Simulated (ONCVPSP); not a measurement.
# An ONCV potential for As, from input to tests

Task: generate the file, and judge it by its errors in other configurations, its logarithmic derivatives, its ghosts and its cutoff.

The numbers are computed with ONCVPSP 4.0.1.1 (patched build) (LDA (Perdew-Wang 92), scalar-relativistic, spin-unpolarised reference atom).

### Step 1. The design

The settings as typed:

* element: arsenic (As, Z = 33)
* type: optimised norm-conserving Vanderbilt (ONCV)
* frozen core: [Ne]
* valence charge: 23
* reference configuration: 3s2 3p6 3d10 4s2 4p3
* partial waves: 3s+4s: rc 1.05 bohr, ncon 3, nbas 8, qcut 10.2 1/bohr, 2 projectors; 3p+4p: rc 0.90 bohr, ncon 4, nbas 8, qcut 19.5 1/bohr, 2 projectors; 3d: rc 0.65 bohr, ncon 3, nbas 7, qcut 29.3 1/bohr, 2 projectors, debl 3.8 Ha
* local potential: polynomial inside 0.65 bohr (lpopt 5, dvloc0 3 Ha)
* core correction: Teter function, fcfact 4.5, rcfact 1.45

An earlier all-electron run gives the scale for the radii.

All-electron outer shells of the reference configuration (LDA (PZ), scalar-relativistic, ld1.x):

```
shell  level (eV)  outermost node (bohr)  outermost maximum (bohr)
   2s    -1484.34                   0.06                      0.17
   2p    -1302.98                      –                      0.14
   3s     -189.50                   0.25                      0.52
   3p     -133.41                   0.22                      0.52
   3d      -40.89                      –                      0.47
   4s      -14.70                   0.73                      1.61
   4p       -5.35                   0.78                      1.97
```

### Step 2. Generation

Contents of As.dat:

```
# ATOM AND REFERENCE CONFIGURATION
# atsym  z   nc   nv     iexc    psfile
  As 33.00    3    5  -001012      upf
#
#   n    l    f
    1    0    2.00
    2    0    2.00
    2    1    6.00
    3    0    2.00
    3    1    6.00
    3    2   10.00
    4    0    2.00
    4    1    3.00
#
# PSEUDOPOTENTIAL AND OPTIMIZATION
# lmax
    2
#
#   l,   rc,      ep,       ncon, nbas, qcut
    0    1.05    0.00    3    8   10.20
    1    0.90    0.00    4    8   19.50
    2    0.65    0.00    3    7   29.30
#
# LOCAL POTENTIAL
# lloc, lpopt,  rc(5),   dvloc0
    4    5    0.65    3.00
#
# VANDERBILT-KLEINMAN-BYLANDER PROJECTORs
# l, nproj, debl
    0    2    2.30
    1    2    1.20
    2    2    3.80
#
# MODEL CORE CHARGE
# icmod, fcfact, rcfact
    3    4.50    1.45
#
# LOG DERIVATIVE ANALYSIS
# epsh1, epsh2, depsh
   -8.00    5.00    0.04
#
# OUTPUT GRID
# rlmax, drl
    6.00    0.01
#
# TEST CONFIGURATIONS
# ncnf
    4
# nvcnf
#   n    l    f
    5
    3    0    2.00
    3    1    6.00
    3    2   10.00
    4    0    2.00
    4    1    2.00
#
    5
    3    0    2.00
    3    1    6.00
    3    2   10.00
    4    0    2.00
    4    1    1.00
#
    5
    3    0    2.00
    3    1    6.00
    3    2   10.00
    4    0    2.00
    4    1    0.00
#
    5
    3    0    2.00
    3    1    6.00
    3    2   10.00
    4    0    0.00
    4    1    5.00
#
```

Command:

```sh
$ oncvpsp.x < As.dat > As.out
```

Output in As.out (without the consistency checks and plot data):

```text
ONCVPSP  (Optimized Norm-Conservinng Vanderbilt PSeudopotential)
scalar-relativistic version 4.0.1.1, modified

#   n    l    f        energy (Ha)
    1    0    2.00    -4.2992226E+02
    2    0    2.00    -5.4548410E+01
    2    1    6.00    -4.7883406E+01
    3    0    2.00    -6.9640222E+00
    3    1    6.00    -4.9029637E+00
    3    2   10.00    -1.5029494E+00
    4    0    2.00    -5.4020248E-01
    4    1    3.00    -1.9630392E-01

Reference configufation results
  iterations    23
  all-electron total energy (Ha)   -2.25775346D+03

Begin loop to  construct optimized pseudo wave functions
and semi-local pseudopoentials for all angular momenta

Calculating optimized projector #   1

 for l=   0

    Fraction of norm inside rc  0.961812
    Optimizing pswf for qcut=  10.21 a_B^-1,  ecut=  52.10 Ha
    Residual kinetic energy error=  9.64D-06 Ha

    Energy error per electron        Cutoff
         Ha          eV             Ha
         0.01000     0.27211       17.92
         0.00100     0.02721       23.86
         0.00010     0.00272       42.28
         0.00001     0.00027       52.82

Calculating optimized projector #   2

 for l=   0

    Fraction of norm inside rc  0.073510
    Optimizing pswf for qcut=  10.21 a_B^-1,  ecut=  52.10 Ha
    Residual kinetic energy error=  2.28D-05 Ha

    Energy error per electron        Cutoff
         Ha          eV             Ha
         0.01000     0.27211       15.15
         0.00100     0.02721       32.69
         0.00010     0.00272       45.70
         0.00001     0.00027       74.60

Calculating optimized projector #   1

 for l=   1

    Fraction of norm inside rc  0.873780
    Optimizing pswf for qcut=  19.49 a_B^-1,  ecut= 189.91 Ha
    Residual kinetic energy error=  1.99D-08 Ha

    Energy error per electron        Cutoff
         Ha          eV             Ha
         0.01000     0.27211       52.51
         0.00100     0.02721       65.38
         0.00010     0.00272       76.08
         0.00001     0.00027      117.31

Calculating optimized projector #   2

 for l=   1

    Fraction of norm inside rc  0.026552
    Optimizing pswf for qcut=  19.49 a_B^-1,  ecut= 189.91 Ha
    Residual kinetic energy error=  6.31D-10 Ha

    Energy error per electron        Cutoff
         Ha          eV             Ha
         0.01000     0.27211       37.28
         0.00100     0.02721       51.60
         0.00010     0.00272       64.21
         0.00001     0.00027       98.70

   Wellstate for l =  2  n =  5
     eigenvalue =   2.2971
     asymptotic potential =   2.7971
     half-point radius =  2.9401

Calculating optimized projector #   1

 for l=   2

    Fraction of norm inside rc  0.558011
    Optimizing pswf for qcut=  29.29 a_B^-1,  ecut= 429.01 Ha
    Residual kinetic energy error=  3.92D-09 Ha

    Energy error per electron        Cutoff
         Ha          eV             Ha
         0.01000     0.27211      212.00
         0.00100     0.02721      258.63
         0.00010     0.00272      298.22
         0.00001     0.00027      331.71

Calculating optimized projector #   2

 for l=   2

    Fraction of norm inside rc  0.035737
    Optimizing pswf for qcut=  29.29 a_B^-1,  ecut= 429.01 Ha
    Residual kinetic energy error=  1.72D-10 Ha

    Energy error per electron        Cutoff
         Ha          eV             Ha
         0.01000     0.27211      164.77
         0.00100     0.02721      220.36
         0.00010     0.00272      269.59
         0.00001     0.00027      310.26

Construct Vanderbilt / Kleinmman-Bylander projectors

B matrix Hermiticity error, ll=   0
   1   2    1.3239E-03

  Orthonormal projector coefficients  1.9661E+01  3.1938E+00

B matrix Hermiticity error, ll=   1
   1   2    6.9742E-04

  Orthonormal projector coefficients  9.8689E+00  1.2574E+00

B matrix Hermiticity error, ll=   2
   1   2   -6.0863E-04

  Orthonormal projector coefficients -3.9759E+01 -8.3697E+00

Model core correction analysis
  based on d2Exc/dn_idn_j

d2excae - all-electron derivatives

   -4.555130D-02   -4.322755D-02   -3.642414D-02   -3.602727D-03
   -1.831292D-03
   -4.322763D-02   -4.218299D-02   -3.578663D-02   -4.115002D-03
   -2.102165D-03
   -3.642433D-02   -3.578675D-02   -3.499630D-02   -6.310836D-03
   -3.287027D-03
   -3.602714D-03   -4.114946D-03   -6.310544D-03   -2.838289D-02
   -2.270933D-02
   -1.831305D-03   -2.102168D-03   -3.286957D-03   -2.270945D-02
   -2.328974D-02

d2excps - pseudofunction derivatives with no core correction

   -5.222540D-02   -4.542538D-02   -4.271740D-02   -4.488577D-03
   -2.117805D-03
   -4.542557D-02   -4.476279D-02   -4.096783D-02   -4.259920D-03
   -2.243260D-03
   -4.271766D-02   -4.096792D-02   -3.922433D-02   -6.770740D-03
   -3.552811D-03
   -4.488721D-03   -4.259864D-03   -6.770458D-03   -2.847526D-02
   -2.272690D-02
   -2.117834D-03   -2.243267D-03   -3.552748D-03   -2.272702D-02
   -2.329704D-02

rms 2nd derivative error    2.925929E-03

rmatch, rhocmatch    0.2778  198.6102

Teter function model core charge with specified parameters

d2excps - pseudofunction derivatives with core correction

   -4.227896D-02   -4.103921D-02   -3.762198D-02   -3.532032D-03
   -1.857759D-03
   -4.103915D-02   -4.205284D-02   -3.780683D-02   -3.863538D-03
   -2.088526D-03
   -3.762204D-02   -3.780695D-02   -3.545893D-02   -6.307774D-03
   -3.370251D-03
   -3.532006D-03   -3.863474D-03   -6.307478D-03   -2.838228D-02
   -2.270311D-02
   -1.857767D-03   -2.088528D-03   -3.370182D-03   -2.270323D-02
   -2.328811D-02

rms 2nd derivative error    1.126079E-03

Pseudoatom total energy -333.936803

Diagnostic tests using Vanderbilt-Kleinman-Bylander pseudopotentials
  1 or more projectors used as specified by nproj input data

   l    rcore       rmatch      e in        delta e   norm test  slope test

   0   1.0546106   1.0866308  -6.9640222   0.0000466   1.0003564   1.0003291
   0   1.0546106   1.0866308  -0.5402025   0.0000309   1.0000933   1.0000434

   1   0.9027025   0.9301105  -4.9029637   0.0000243   1.0002833   1.0003236
   1   0.9027025   0.9301105  -0.1963039   0.0000283   1.0002022   1.0001493

   2   0.6535122   0.6733542  -1.5029494  -0.0000112   1.0002736   1.0002566
   2   0.6535122   0.6733542   2.2970506  -0.0001135   1.0006828   1.0006828

 Testing for bound ghosts
   n   l    E NL Schr. Eq   E Basis Diag.   E Cutoff

   1   0       -6.963976       -6.964004    237.79
   2   0       -0.540172       -0.418686    237.79

   2   1       -4.902939       -4.902872    372.47
   3   1       -0.196276        0.306855    372.47

   3   2       -1.502961       -1.463888    603.18

 Testing for highly-localized positive-energy ghosts
       l    <radius>/rc     E Basis Diag.   E Cutoff

Test configuration 0

   n   l     f        eae           eps        diff
   1   0  2.0000 -429.92225657
   2   0  2.0000  -54.54841014
   2   1  6.0000  -47.88340604
   3   0  2.0000   -6.96402218   -6.96397561    4.66D-05
   3   1  6.0000   -4.90296367   -4.90293933    2.43D-05
   3   2 10.0000   -1.50294942   -1.50296059   -1.12D-05
   4   0  2.0000   -0.54020248   -0.54017160    3.09D-05
   4   1  3.0000   -0.19630392   -0.19627564    2.83D-05

    Total energies and differences
      AE_ref= -2.25775346D+03  AE_tst= -2.25775346D+03  dif=  0.00D+00
      PS_ref= -3.33936803D+02  PS_tst= -3.33936803D+02  dif=  2.84D-13
      PSP excitation error= -2.84D-13

Test configuration 1

   n   l     f        eae           eps        diff
   1   0  2.0000 -430.28677626
   2   0  2.0000  -54.90982034
   2   1  6.0000  -48.24524438
   3   0  2.0000   -7.32444991   -7.32423320    2.17D-04
   3   1  6.0000   -5.26332498   -5.26319382    1.31D-04
   3   2 10.0000   -1.86246290   -1.86244224    2.07D-05
   4   0  2.0000   -0.86744625   -0.86739056    5.57D-05
   4   1  2.0000   -0.49755423   -0.49750614    4.81D-05

    Total energies and differences
      AE_ref= -2.25775346D+03  AE_tst= -2.25741097D+03  dif=  3.42D-01
      PS_ref= -3.33936803D+02  PS_tst= -3.33594300D+02  dif=  3.43D-01
      PSP excitation error= -1.28D-05

Test configuration 2

   n   l     f        eae           eps        diff
   1   0  2.0000 -430.72294408
   2   0  2.0000  -55.33952573
   2   1  6.0000  -48.67580423
   3   0  2.0000   -7.75176822   -7.75133219    4.36D-04
   3   1  6.0000   -5.69045380   -5.69012943    3.24D-04
   3   2 10.0000   -2.28783193   -2.28779140    4.05D-05
   4   0  2.0000   -1.24119724   -1.24110754    8.97D-05
   4   1  1.0000   -0.84349485   -0.84341678    7.81D-05

    Total energies and differences
      AE_ref= -2.25775346D+03  AE_tst= -2.25674370D+03  dif=  1.01D+00
      PS_ref= -3.33936803D+02  PS_tst= -3.32926995D+02  dif=  1.01D+00
      PSP excitation error= -5.08D-05

Test configuration 3

   n   l     f        eae           eps        diff
   1   0  2.0000 -431.21917142
   2   0  2.0000  -55.82539495
   2   1  6.0000  -49.16302037
   3   0  2.0000   -8.23346340   -8.23276221    7.01D-04
   3   1  6.0000   -6.17179552   -6.17116777    6.28D-04
   3   2 10.0000   -2.76636308   -2.76630871    5.44D-05
   4   0  2.0000   -1.64859775   -1.64845617    1.42D-04

    Total energies and differences
      AE_ref= -2.25775346D+03  AE_tst= -2.25571341D+03  dif=  2.04D+00
      PS_ref= -3.33936803D+02  PS_tst= -3.31896654D+02  dif=  2.04D+00
      PSP excitation error= -1.02D-04

Test configuration 4

   n   l     f        eae           eps        diff
   1   0  2.0000 -430.04310338
   2   0  2.0000  -54.66596264
   2   1  6.0000  -48.00051885
   3   0  2.0000   -7.08391394   -7.08542432   -1.51D-03
   3   1  6.0000   -5.02227170   -5.02258970   -3.18D-04
   3   2 10.0000   -1.61938365   -1.62025200   -8.68D-04
   4   1  5.0000   -0.24102221   -0.24099369    2.85D-05

    Total energies and differences
      AE_ref= -2.25775346D+03  AE_tst= -2.25704746D+03  dif=  7.06D-01
      PS_ref= -3.33936803D+02  PS_tst= -3.33230662D+02  dif=  7.06D-01
      PSP excitation error= -1.40D-04
```

It took 5.7 s on 1 thread of Neoverse-N1, shared host.

Partial waves on a coarse radial grid (AE all-electron, PS pseudo):

```csv
r (bohr),3p AE,3p PS,3s AE,3s PS
0.053,-0.4752,0.0399,0.0998,0.2207
0.105,-0.7366,0.1508,-0.6396,0.4307
0.158,-0.5396,0.3225,-0.7450,0.6313
0.210,-0.1124,0.5272,-0.3802,0.8094
0.262,0.3545,0.7436,0.1457,0.9637
0.315,0.7633,0.9517,0.6505,1.0925
0.368,1.0640,1.1263,1.0368,1.1897
0.420,1.2527,1.2522,1.2834,1.2534
0.473,1.3508,1.3276,1.4129,1.2856
0.525,1.3751,1.3509,1.4461,1.2865
0.578,1.3479,1.3305,1.4128,1.2595
0.630,1.2863,1.2761,1.3361,1.2087
0.683,1.2017,1.1969,1.2318,1.1373
0.735,1.1070,1.1051,1.1169,1.0529
0.788,1.0059,1.0052,0.9963,0.9577
0.840,0.9071,0.9068,0.8808,0.8600
0.893,0.8099,0.8097,0.7696,0.7605
0.945,0.7202,0.7200,0.6692,0.6662
0.998,0.6355,0.6353,0.5767,0.5761
1.050,0.5597,0.5595,0.4958,0.4956
1.102,0.4910,0.4909,0.4244,0.4242
1.155,0.4283,0.4282,0.3608,0.3606
1.208,0.3726,0.3725,0.3057,0.3056
1.260,0.3242,0.3241,0.2591,0.2590
1.313,0.2807,0.2806,0.2183,0.2183
1.365,0.2433,0.2432,0.1842,0.1841
```

Densities times 4π (e/bohr³); a dash where the program caps the true core:

```csv
r (bohr),pseudo valence,true core,model core
0.053,42.89,–,845.8
0.158,104.3,–,545.4
0.262,188.5,270.7,220.5
0.368,181.8,31.77,48.6
0.473,129.8,3.41,4.436
0.578,82.26,0.3573,0.03124
0.683,48.25,0.03704,0.01797
0.788,27.11,0.003859,0.0002859
0.893,15.16,0.000407,0.0008214
0.998,8.731,4.315e-05,6.068e-06
1.102,5.354,4.775e-06,8.482e-05
1.208,3.508,5.301e-07,2.109e-07
1.313,2.491,1e-07,0
```

### Step 3. Transferability, from the output's test configurations

Excitation and ionisation energies from 3s2 3p6 3d10 4s2 4p3, with the error of the potential.

| valence configuration | charge | ΔE all-electron (eV) | error AE − PS (meV) |
| --- | --- | --- | --- |
| 3s2 3p6 3d10 4s2 4p2 | +1 | 9.320 | -0.3 |
| 3s2 3p6 3d10 4s2 4p1 | +2 | 27.477 | -1.4 |
| 3s2 3p6 3d10 4s2 4p0 | +3 | 55.513 | -2.8 |
| 3s2 3p6 3d10 4s0 4p5 | 0 | 19.211 | -3.8 |

### Step 4. Does it scatter like the atom?

Taken from the files of the generation run. The phase is arctan(r·R′/R) of the radial function R, unwrapped, with energies in Ha. A pole is an energy at which the radial function vanishes at the test radius. The pseudo phase is shifted by a multiple of π to meet the all-electron one at the reference energy. Levels narrower than the energy grid can be missing from the poles. The last column is the largest difference on the grid between −0.5 and +0.5 Ha.

| channel | radius (bohr) | reference (Ha) | poles AE | poles PS | window around the reference with phases within 0.05 rad (Ha) | largest difference near zero (rad) |
| --- | --- | --- | --- | --- | --- | --- |
| s | 1.07 | -0.54 | -6.21 | -6.21 | the whole range | 0.000 |
| p | 0.91 | -0.20 | -2.78 | -2.78 | the whole range | 0.000 |
| d | 0.66 | -1.50 | none | none | the whole range | 0.000 |

Phases (rad) along the scan:

```csv
E (Ha),p AE,p PS,s AE,s PS
-7.96,0.578,0.578,-0.056,-0.057
-7.24,0.168,0.168,-1.158,-1.158
-6.52,-0.424,-0.424,-1.500,-1.500
-5.80,-0.917,-0.917,-1.640,-1.640
-5.08,-1.205,-1.205,-1.723,-1.723
-4.36,-1.373,-1.373,-1.787,-1.787
-3.64,-1.481,-1.481,-1.845,-1.845
-2.92,-1.558,-1.558,-1.905,-1.905
-2.20,-1.619,-1.619,-1.974,-1.974
-1.48,-1.670,-1.670,-2.059,-2.059
-0.76,-1.717,-1.717,-2.174,-2.174
-0.04,-1.762,-1.762,-2.339,-2.339
0.68,-1.808,-1.808,-2.588,-2.588
1.40,-1.859,-1.859,-2.951,-2.952
2.12,-1.916,-1.916,-3.387,-3.391
2.84,-1.984,-1.984,-3.766,-3.771
3.56,-2.071,-2.071,-4.029,-4.035
4.28,-2.185,-2.185,-4.200,-4.207
5.00,-2.342,-2.342,-4.317,-4.324
```

### Step 5. Plane-wave cutoff and ghosts

Read off the output, the cutoffs (Ha) at which the residual kinetic energy of the hardest occupied pseudo-wave falls to 1 and 0.1 mHa per electron: 259 Ha and 298 Ha.

The program's own ghost test: no bound ghost flagged; no localised positive-energy state flagged.

Cutoff (Ha) at which the first wave of each channel reaches a given error (Ha per electron):

```csv
error,s,p,d
1.0e-02,17.9,52.5,212.0
3.2e-03,20.3,59.3,236.2
1.0e-03,23.9,65.4,258.6
3.2e-04,37.2,70.9,278.2
1.0e-04,42.3,76.1,298.2
3.2e-05,46.9,84.2,315.8
1.0e-05,52.8,117.3,331.7
```

### Step 6. What came out

| quantity | value |
| --- | --- |
| cutoffs for 1 and 0.1 mHa per electron, occupied waves | 259 Ha and 298 Ha |
| bound ghosts | none found |
| GHOST(+) flags | none at low energy |
| largest test error (AE − PS) | -3.8 meV, for 3s2 3p6 3d10 4s0 4p5 |
| largest phase difference near zero energy, channels read | 0.000 rad |
| rms error of d²Exc/dn², without and with the model core | 2.93 and 1.13 mHa |

In words: By total energies transferability is very good: the largest error is 3.8 meV on 19.2 eV, for 3s2 3p6 3d10 4s0 4p5. By its cutoff, 259 Ha for the looser tolerance, it is very hard. At the looser tolerance the 3d wave is the slowest; 3p needs 65 Ha. The program's ghost test flags no bound state. Near zero energy the phases of the channels with partial waves agree within 0.001 rad. All of this concerns the isolated atom, not yet a solid.
